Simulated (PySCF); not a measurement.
# C7H8N2: runs on many settings, part 2 of 2

PySCF 2.14.0. Atoms count from 0. The steps go on from the part before.

### 4 Excited states and response: PBE/def2-SVPD

What the job is given:

```
{"job": {"kind": "uv", "xc": "PBE", "basis": "def2-SVPD", "nstates": 25, "ntriplets": 2, "tda": false, "scf": {"aux": "cc-pvdz-ri", "max_cycle": 51}}, "charge": 0, "multiplicity": 1}
C     -2.426498    -0.302363     0.356894
C     -1.513792     0.807161    -0.174375
C     -0.110786     0.328740    -0.320817
C      0.530792    -0.240188    -1.400691
C      1.836789    -0.556752    -1.008947
C      1.966195    -0.172703     0.314937
C      3.068387    -0.258555     1.166514
N      3.975607    -0.326411     1.868970
N      0.766331     0.360049     0.710888
H     -2.419726    -1.151871    -0.321490
H     -3.446910     0.061179     0.447959
H     -2.091151    -0.641587     1.334743
H     -1.542176     1.659034     0.510323
H     -1.878392     1.140121    -1.147298
H      0.103240    -0.403872    -2.370025
H      2.600248    -1.010605    -1.609075
H      0.574845     0.720653     1.631581
```

With the program's defaults for keys left out, this is: TDDFT PBE/def2-SVPD, vertical, gas phase, core orbitals frozen in the response.

Output:

```text
final grid: 143416 points
cycle   1  E = -380.2134361665  dE =  1.248e+00  |g| = 6.459e-01  |ddm| = 1.027e+01
cycle   2  E = -379.8590524052  dE =  3.544e-01  |g| = 1.361e+00  |ddm| = 3.630e+00
cycle   3  E = -380.2864388089  dE = -4.274e-01  |g| = 4.201e-01  |ddm| = 2.631e+00
cycle   4  E = -380.3263472390  dE = -3.991e-02  |g| = 9.680e-02  |ddm| = 6.629e-01
cycle   5  E = -380.3277419569  dE = -1.395e-03  |g| = 6.147e-02  |ddm| = 2.698e-01
cycle   6  E = -380.3287469740  dE = -1.005e-03  |g| = 1.421e-02  |ddm| = 1.382e-01
cycle   7  E = -380.3287938575  dE = -4.688e-05  |g| = 3.265e-03  |ddm| = 3.306e-02
cycle   8  E = -380.3287961140  dE = -2.257e-06  |g| = 1.242e-03  |ddm| = 9.526e-03
cycle   9  E = -380.3287964759  dE = -3.619e-07  |g| = 3.087e-04  |ddm| = 2.636e-03
cycle  10  E = -380.3287964958  dE = -1.993e-08  |g| = 1.920e-04  |ddm| = 9.763e-04
cycle  11  E = -380.3287965050  dE = -9.218e-09  |g| = 3.857e-05  |ddm| = 4.021e-04
cycle  12  E = -380.3287965052  dE = -1.860e-10  |g| = 2.652e-05  |ddm| = 1.168e-04
converged SCF energy = -380.3287965052

Static polarisability (au): isotropic 99.147, principal 64.902 90.361 142.179

Singlet excitations
state   eV       nm        f      main configurations
  1   4.9699    249.5   0.05071   H->L+1 0.88, H->L 0.10
  2   5.1960    238.6   0.35949   H->L 0.77, H->L+1 0.11
  3   5.4718    226.6   0.00505   H->L+2 0.92
  4   5.7155    216.9   0.03402   H-1->L 0.52, H->L+3 0.39
  5   5.9972    206.7   0.01716   H->L+4 0.71, H->L+3 0.12, H-1->L 0.10
  6   6.1181    202.7   0.00047   H-1->L+1 0.95
  7   6.2781    197.5   0.00941   H->L+5 0.91
  8   6.3440    195.4   0.00996   H->L+6 0.79
  9   6.5640    188.9   0.00299   H-1->L+2 0.89
 10   6.7362    184.1   0.08704   H->L+7 0.27, H-2->L 0.19, H->L+3 0.16
 11   6.7429    183.9   0.02339   H-2->L 0.73
 12   6.7572    183.5   0.04938   H->L+7 0.65, H->L+3 0.10
 13   7.0363    176.2   0.00497   H-3->L 0.90
 14   7.0671    175.4   0.00845   H-1->L+4 0.65, H-1->L+3 0.31
 15   7.1795    172.7   0.00166   H->L+8 0.98
 16   7.2601    170.8   0.00996   H-5->L 0.30, H->L+9 0.30, H-4->L 0.29
 17   7.3010    169.8   0.00057   H-5->L 0.67, H->L+9 0.19
 18   7.3719    168.2   0.02804   H-1->L+5 0.46, H->L+9 0.16, H-1->L+6 0.16
 19   7.4030    167.5   0.04970   H-1->L+5 0.33, H->L+9 0.28, H-4->L 0.24
 20   7.4120    167.3   0.02118   H-1->L+6 0.54, H-1->L+5 0.20, H-4->L 0.09
 21   7.5759    163.7   0.00161   H-6->L 0.99
 22   7.7139    160.7   0.00394   H->L+10 0.55, H-2->L+1 0.31
 23   7.7732    159.5   0.00694   H-3->L+1 0.30, H->L+10 0.22, H-2->L+1 0.20
 24   7.8051    158.9   0.01828   H-3->L+1 0.35, H-3->L+2 0.11, H->L+12 0.09
 25   7.8236    158.5   0.09515   H->L+11 0.28, H-1->L+3 0.14, H-3->L+1 0.12

Triplet excitations (Tamm-Dancoff, eV): 3.5936 4.7882
```

It took 64 s on 1 thread of Arm Neoverse V1, shared host; peak memory 0.7 GiB.

It converged, yet the result is unsound: the fitting basis cc-pvdz-ri is not made for Coulomb and exchange fitting here. Its HOMO lies at -5.62 eV, against -3.61 eV in step 2 (BP86/STO-3G), a different level, so the two don't compare directly.

### 5 Nuclear shieldings: WP04/6-31G

The job, as its differences from that of step 4:

```diff
@@ -1,2 +1,2 @@
-{"job": {"kind": "uv", "xc": "PBE", "basis": "def2-SVPD", "nstates": 25, "ntriplets": 2, "tda": false, "scf": {"aux": "cc-pvdz-ri", "max_cycle": 51}}, "charge": 0, "multiplicity": 1}
+{"job": {"kind": "nmr", "xc": "WP04", "basis": "6-31G", "pop": true}, "charge": 0, "multiplicity": 1}
 C     -2.426498    -0.302363     0.356894
```

With the program's defaults for keys left out, this is: GIAO WP04/6-31G NMR shielding, non-relativistic, gas phase.

Output:

```text
coarse grid: 14688 points
cycle   1  E = -389.9988527367  dE =  1.557e+00  |g| = 7.737e-01  |ddm| = 4.544e+00
cycle   2  E = -389.6221802097  dE =  3.767e-01  |g| = 1.466e+00  |ddm| = 2.830e+00
cycle   3  E = -390.1102655237  dE = -4.881e-01  |g| = 4.231e-01  |ddm| = 2.213e+00
cycle   4  E = -390.1530037378  dE = -4.274e-02  |g| = 6.129e-02  |ddm| = 4.291e-01
cycle   5  E = -390.1536964951  dE = -6.928e-04  |g| = 3.579e-02  |ddm| = 1.276e-01
cycle   6  E = -390.1540335001  dE = -3.370e-04  |g| = 1.260e-02  |ddm| = 5.691e-02
cycle   7  E = -390.1540740654  dE = -4.057e-05  |g| = 2.148e-03  |ddm| = 1.461e-02
cycle   8  E = -390.1540750343  dE = -9.689e-07  |g| = 6.254e-04  |ddm| = 2.202e-03
final grid: 143416 points
cycle   9  E = -390.0565546142  dE = -3.585e-05  |g| = 8.258e-03  |ddm| = 4.093e-02
cycle  10  E = -390.0565411869  dE =  1.343e-05  |g| = 1.086e-02  |ddm| = 2.093e-02
cycle  11  E = -390.0565699642  dE = -2.878e-05  |g| = 4.160e-03  |ddm| = 1.469e-02
cycle  12  E = -390.0565738792  dE = -3.915e-06  |g| = 7.157e-04  |ddm| = 4.431e-03
cycle  13  E = -390.0565740021  dE = -1.228e-07  |g| = 2.068e-04  |ddm| = 1.030e-03
cycle  14  E = -390.0565740130  dE = -1.091e-08  |g| = 5.383e-05  |ddm| = 3.005e-04
cycle  15  E = -390.0565740137  dE = -6.893e-10  |g| = 1.758e-05  |ddm| = 7.638e-05
converged SCF energy = -390.0565740137

GIAO shielding tensors (ppm)
atom      isotropic    diamagn.    paramagn.     s11        s22        s33       span
  0 C      170.618     246.621     -76.003    159.273    163.637    188.945     29.673
  1 C      164.564     247.394     -82.831    151.551    164.552    177.587     26.036
  2 C       58.142     252.597    -194.455     -6.723     46.440    134.709    141.432
  3 C       86.175     262.764    -176.589     27.128     71.741    159.657    132.529
  4 C       72.136     258.121    -185.985      2.180     53.758    160.469    158.290
  5 C       92.425     255.027    -162.602     39.051     97.728    140.497    101.446
  6 C       86.784     267.106    -180.323    -16.147     -9.715    286.214    302.361
  7 N      -16.039     338.689    -354.728   -176.523    -93.230    221.636    398.160
  8 N      106.962     340.189    -233.227     34.142    121.261    165.484    131.342
  9 H       31.895      30.463       1.431     27.798     30.956     36.931      9.133
 10 H       31.892      29.563       2.329     28.023     28.686     38.966     10.943
 11 H       32.003      31.201       0.802     27.572     31.710     36.728      9.156
 12 H       30.896      31.821      -0.925     26.615     30.386     35.686      9.071
 13 H       30.550      31.019      -0.469     26.211     29.742     35.698      9.487
 14 H       27.448      31.535      -4.087     24.821     28.130     29.393      4.572
 15 H       26.708      27.708      -1.001     24.647     26.982     28.494      3.847
 16 H       26.294      35.313      -9.019     21.129     27.384     30.369      9.240
```

It took 12 s on 1 thread of Arm Neoverse V1, shared host; peak memory 0.6 GiB.

In short: δ C2 133.1, C4 119.1, C3 105.1, C6 104.5, H16 7.00, H15 6.59 ppm.

### 6 Excited states and response: B3LYP/6-31++G**

The job, as its differences from that of step 5:

```diff
@@ -1,2 +1,2 @@
-{"job": {"kind": "nmr", "xc": "WP04", "basis": "6-31G", "pop": true}, "charge": 0, "multiplicity": 1}
+{"job": {"kind": "uv", "xc": "B3LYP", "basis": "6-31++G**", "nstates": 3, "ntriplets": 2, "tda": false}, "charge": 0, "multiplicity": 1}
 C     -2.426498    -0.302363     0.356894
```

Method: TDDFT B3LYP/6-31++G**, vertical, gas phase, core orbitals frozen in the response.

Output:

```text
coarse grid: 14688 points
cycle   1  E = -381.0463242639  dE =  1.587e+00  |g| = 5.848e-01  |ddm| = 2.550e+01
cycle   2  E = -380.8438445808  dE =  2.025e-01  |g| = 1.109e+00  |ddm| = 1.238e+01
cycle   3  E = -381.1250710910  dE = -2.812e-01  |g| = 2.357e-01  |ddm| = 6.634e+00
cycle   4  E = -381.1377067942  dE = -1.264e-02  |g| = 6.071e-02  |ddm| = 1.875e+00
cycle   5  E = -381.1383599376  dE = -6.531e-04  |g| = 3.217e-02  |ddm| = 3.555e-01
cycle   6  E = -381.1386273855  dE = -2.674e-04  |g| = 6.121e-03  |ddm| = 1.397e-01
cycle   7  E = -381.1386361790  dE = -8.793e-06  |g| = 1.353e-03  |ddm| = 4.882e-02
final grid: 143416 points
cycle   8  E = -381.0661620052  dE = -3.798e-05  |g| = 6.805e-03  |ddm| = 8.283e-01
cycle   9  E = -381.0661531473  dE =  8.858e-06  |g| = 9.169e-03  |ddm| = 9.423e-02
cycle  10  E = -381.0661734436  dE = -2.030e-05  |g| = 1.402e-03  |ddm| = 6.130e-02
cycle  11  E = -381.0661739035  dE = -4.599e-07  |g| = 4.297e-04  |ddm| = 7.717e-03
cycle  12  E = -381.0661739349  dE = -3.149e-08  |g| = 2.132e-04  |ddm| = 1.749e-03
cycle  13  E = -381.0661739443  dE = -9.349e-09  |g| = 7.080e-05  |ddm| = 1.041e-03
cycle  14  E = -381.0661739454  dE = -1.106e-09  |g| = 1.930e-05  |ddm| = 4.711e-04
cycle  15  E = -381.0661739455  dE = -9.300e-11  |g| = 5.181e-06  |ddm| = 1.159e-04
converged SCF energy = -381.0661739455

Static polarisability (au): isotropic 95.002, principal 61.073 86.557 137.377

Singlet excitations
state   eV       nm        f      main configurations
  1   4.8756    254.3   0.03304   H->L+1 0.65, H->L 0.31
  2   5.3015    233.9   0.41449   H->L 0.64, H->L+1 0.25
  3   5.5728    222.5   0.00787   H->L+5 0.48, H->L+2 0.35

Triplet excitations (Tamm-Dancoff, eV): 3.6078 4.8313
```

Wall time 33 s (1 thread of Arm Neoverse V1, shared host); peak memory 0.85 GiB.

Frontier orbitals and where they lie:

```csv
orbital,eV,atoms
HOMO−3,-9.65,"N7 38 %, C6 35 %, N8 9 %"
HOMO−2,-9.30,"N7 49 %, C6 36 %, C4 4 %"
HOMO−1,-7.57,"C4 34 %, C3 32 %, N8 30 %"
HOMO,-6.32,"C5 28 %, C2 25 %, N7 15 %"
LUMO,-0.87,"N7 14 %, C4 14 %, C2 13 %"
LUMO+1,-0.61,"H16 18 %, N8 11 %, H12 9 %"
LUMO+2,-0.03,"H16 14 %, H13 12 %, C1 11 %"
```

With each of the 3 states as a Gaussian band of 0.4 eV half-width at 1/e, the curve within the window shown has maxima at 234 nm (ε 17,000) L/(mol cm). Beyond the last state computed it falls off for lack of states. The curve at chosen wavelengths:

(nm, ε (L/mol/cm)): (211, 2367), (214, 4009), (217, 6199), (220, 8805), (223, 11554), (227, 14824), (230, 16534), (233, 17357), (236, 17238), (239, 16280), (242, 14694), (245, 12739), (248, 10662), (252, 8030), (255, 6310), (258, 4863), (261, 3691), (264, 2767), (267, 2055), (270, 1514), (273, 1107), (277, 721), (280, 518), (283, 369), (286, 261), (289, 183)

Further results of this job:

```csv
property,computed
dipole moment (D),5.35
polarisability (Å³),14.08
HOMO–LUMO gap (eV),5.45
−ε(HOMO) (eV),6.32
```

### 7 Side by side: NMR shifts

Shifts (ppm) of some atoms, chosen among heavy atoms and hydrogens apart, means over like atoms, with basis size and wall time:

```csv
run,C2,C4,C6,H15,H12,N7,N8,functions,time
BP86/STO-3G,104.1,101.5,85.5,6.21,2.11,231.7,91.9,53,12 s
WP04/6-31G,133.1,119.1,104.5,6.59,2.57,264.9,141.9,97,12 s
```

### 8 Summary of results

What follows sums up all 2 parts.

| quantity | value |
| --- | --- |
| 13C shifts against TMS (BP86/STO-3G) | 104.1, 101.5, 93.6, 87.2, 85.5, 27.1, 20.3 ppm |
| 1H shifts against TMS (BP86/STO-3G, means over atoms taken as alike) | 7.04, 6.21, 5.55, 2.11, 1.06 ppm |
| 15N shifts against NH3 (BP86/STO-3G) | 231.7, 91.9 ppm |
| largest coupling of the table (PBE0/6-31G) | 1J(C,H) C4–H15, 170.1 Hz |
| lowest singlet (B3LYP/6-31++G**) | 4.88 eV (254 nm), f = 0.033 |
| brightest single state of those computed | state 2, 5.30 eV, f = 0.414 |
| lowest triplet | 3.61 eV |
| range of the shift of N8 | 91.9 to 141.9 ppm |
| property runs in this session | 5, of which 0 failed and 2 gave unsound results |

In words: A minimal basis gives no usable values, so read them as a test of settings alone. At BP86/STO-3G: Shielding is most anisotropic at N7 (span 319 ppm, paramagnetic term -262 ppm). NICS(1)zz of -21 ppm above the planar ring from C2 marks a diatropic (aromatic) ring current. Of the pairs tabulated at PBE0/6-31G, C4–H15 couples most strongly (170.1 Hz; Fermi contact 168.8 Hz). Couplings across rotatable bonds belong to this one conformer; where others are populated, the observed values are averages. The first singlet state (HOMO→LUMO+1 0.65, HOMO→LUMO 0.31) lies at 4.88 eV and is weak; of the 3 states computed, the strongest absorption comes from state 2 at 5.30 eV. The lowest triplet lies 1.27 eV below the lowest singlet (triplets in Tamm-Dancoff, singlets in full TDDFT). In ppm, N8 moves most: its shift spreads over 50.1 ppm, from 91.9 (BP86/STO-3G) to 141.9 (WP04/6-31G). A minimal basis is unusable for shieldings, so that end is no result. Couplings from bases without tight functions are rough.
